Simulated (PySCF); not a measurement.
# Es⁵⁷⁺: dipole response in even-tempered 18s14p8d4f3g

Aim: the static polarisability and the C₆ coefficient of Es⁵⁷⁺, method by method.

Program: PySCF 2.14.0. Level of theory: unrestricted determinants in a Gaussian basis, no spin-orbit coupling in the energies. These are calculated values, not measurements, unless marked.

## 1. What is computed

* Element: einsteinium (Z = 99)
* Basis: an uncontracted even-tempered set (18 s from 8.6 bohr⁻², ratio 2.5; 14 p from 11 bohr⁻², ratio 2.5; 8 d from 11 bohr⁻², ratio 2.5; 4 f from 49 bohr⁻², ratio 2.7; 3 g from 74 bohr⁻², ratio 2.7)
* Hamiltonian: the spin-free X2C one-electron Hamiltonian (Gaussian nucleus)
* State 1: Es⁵⁷⁺: [Kr] 4d6, high-spin 5D determinant
* Methods: PBE0

The outer shells:

Es57+ [Kr] 4d6
```
[Kr] core
4d [↑↓][↑ ][↑ ][↑ ][↑ ]
```

The runs were made by one driver on top of PySCF. The scripts below give each run's settings (the driver also hands on starting orbitals that pick excited configurations), and the logs come from the driver's own runs. The driver starts from symmetry-adapted Hartree-Fock orbitals, holds the occupation by maximum overlap and uses a logarithmic radial grid for functionals, so a plain start would take other cycles.

The integrals over 155 functions and the set-up took 1.2 s of CPU time.

## 2. Es⁵⁷⁺: PBE0

#### PBE0

input.py reads:

```python
from pyscf import gto, scf, dft, mp, cc
mol = gto.M(atom="Es 0 0 0", charge=57, spin=4, symmetry="D2h",
            basis=gto.etbs([(0, 18, 8.6, 2.5), (1, 14, 11, 2.5), (2, 8, 11, 2.5), (3, 4, 49, 2.7), (4, 3, 74, 2.7)]),
            nucmod="G")
mf = dft.UKS(mol, xc="PBE0").sfx2c1e()
mf.irrep_nelec = {'Ag': (8, 6), 'B1g': (2, 2), 'B2g': (2, 1), 'B3g': (2, 1), 'B1u': (3, 3), 'B2u': (3, 3), 'B3u': (3, 3)}
mf.kernel()
```

Output:

```text
damping factor = 0
level_shift factor = 0
DIIS = <class 'pyscf.scf.diis.CDIIS'>
diis_start_cycle = 1
diis_space = 10
diis_damp = 0
SCF conv_tol = 1e-09
SCF conv_tol_grad = None
number electrons alpha = 23  beta = 19
XC functionals = PBE0
    C. Adamo and V. Barone.,  J. Chem. Phys. 110, 6158 (1999)
    M. Ernzerhof and G. E. Scuseria.,  J. Chem. Phys. 110, 5029 (1999)
cycle= 1 E= -31342.9139362145  delta_E= -0.0275  |g|= 0.0481  |ddm|= 0.0333
cycle= 2 E= -31342.9139421812  delta_E= -5.97e-06  |g|= 0.00279  |ddm|= 0.00188
cycle= 3 E= -31342.913942221  delta_E= -3.98e-08  |g|= 0.000397  |ddm|= 0.000136
cycle= 4 E= -31342.9139422217  delta_E= -7.02e-10  |g|= 6.48e-06  |ddm|= 1.33e-05
converged SCF energy = -31342.9139422217  <S^2> = 6.0000386  2S+1 = 5.0000154
```

CPU time 75 s on a shared host, the integrals not counted.

Orbital energies by shell (radii are means over both spins):

| shell | electrons | mean orbital energy (eV) | spread (eV) | rms radius (bohr) |
| --- | --- | --- | --- | --- |
| 1s α | 1 | -141683.0 | 0 | 0.0136 |
| 1s β | 1 | -141682.9 | 0 | 0.0136 |
| 2s α | 1 | -29825.8 | 0 | 0.0551 |
| 2s β | 1 | -29817.6 | 0 | 0.0551 |
| 2p α | 3 | -24919.9 | 3.535 | 0.0531 |
| 2p β | 3 | -24911.9 | 1.321 | 0.0531 |
| 3s α | 1 | -9963.9 | 0 | 0.140 |
| 3s β | 1 | -9960.0 | 0 | 0.140 |
| 3p α | 3 | -8605.3 | 5.495 | 0.146 |
| 3p β | 3 | -8600.8 | 4.306 | 0.146 |
| 3d α | 5 | -7484.4 | 6.520 | 0.134 |
| 3d β | 5 | -7476.5 | 4.173 | 0.134 |
| 4s α | 1 | -4568.1 | 0 | 0.282 |
| 4s β | 1 | -4547.4 | 0 | 0.282 |
| 4p α | 3 | -4071.5 | 7.210 | 0.302 |
| 4p β | 3 | -4049.8 | 1.128 | 0.302 |
| 4d α | 5 | -3630.0 | 8.974 | 0.302 |
| 4d β | 1 | -3613.4 | 0 | 0.302 |

⟨S²⟩ = 6.000, ⟨L²⟩ = 6.00.

The driver then solved the coupled dipole response at imaginary frequencies: mean α = 0.007459 bohr³ (xx, yy, zz: 0.007035, 0.007035, 0.008307), C₆ = 0.001179 au for a like pair.

Spin-orbit coupling is strong in this species (close to jj coupling), so the high-spin LS determinant is a model state, not a physical level.

Radial density 4πr²ρ of Es⁵⁷⁺ at PBE0, without picture-change correction:

```
r (bohr)  density  spin density
0.000305     16.4         0.000
0.000512     28.9         0.000
0.000862     48.9        -0.001
 0.00145     78.4        -0.001
 0.00244      116        -0.002
 0.00410      151        -0.002
 0.00690      159        -0.001
  0.0116      135         0.012
  0.0195      138         0.152
  0.0328      195         1.232
  0.0552      164         5.474
  0.0929      177         7.016
   0.156      109         0.435
   0.263     76.6        18.982
   0.442     12.8         3.776
   0.744   0.0451         0.018
```

## 3. Polarisabilities and C₆

Es⁵⁷⁺, in atomic units:

| method | mean α | C₆ (like pair) | S(−4) |
| --- | --- | --- | --- |
| PBE0 | 0.007459 | 0.001179 | 1.683e-05 |

α(iu) at PBE0:

```
u (hartree)  α(iu) (bohr³)
          0       0.007459
       3.00       0.007312
       6.00       0.006915
       12.0       0.005786
       18.0       0.004710
       24.0       0.003873
       30.0       0.003250
       45.0       0.002281
       60.0       0.001742
       90.0       0.001170
        150      0.0006824
```

## 4. Summary of results

| quantity | value |
| --- | --- |
| α of Es⁵⁷⁺ | 0.007459 (PBE0) bohr³ |

What this shows: A single London oscillator with the computed α and C₆ of Es⁵⁷⁺ at PBE0 would have ω = 4 C₆ / (3 α²) = 28.3 hartree. All values hold for this basis alone; no basis-set limit was taken.
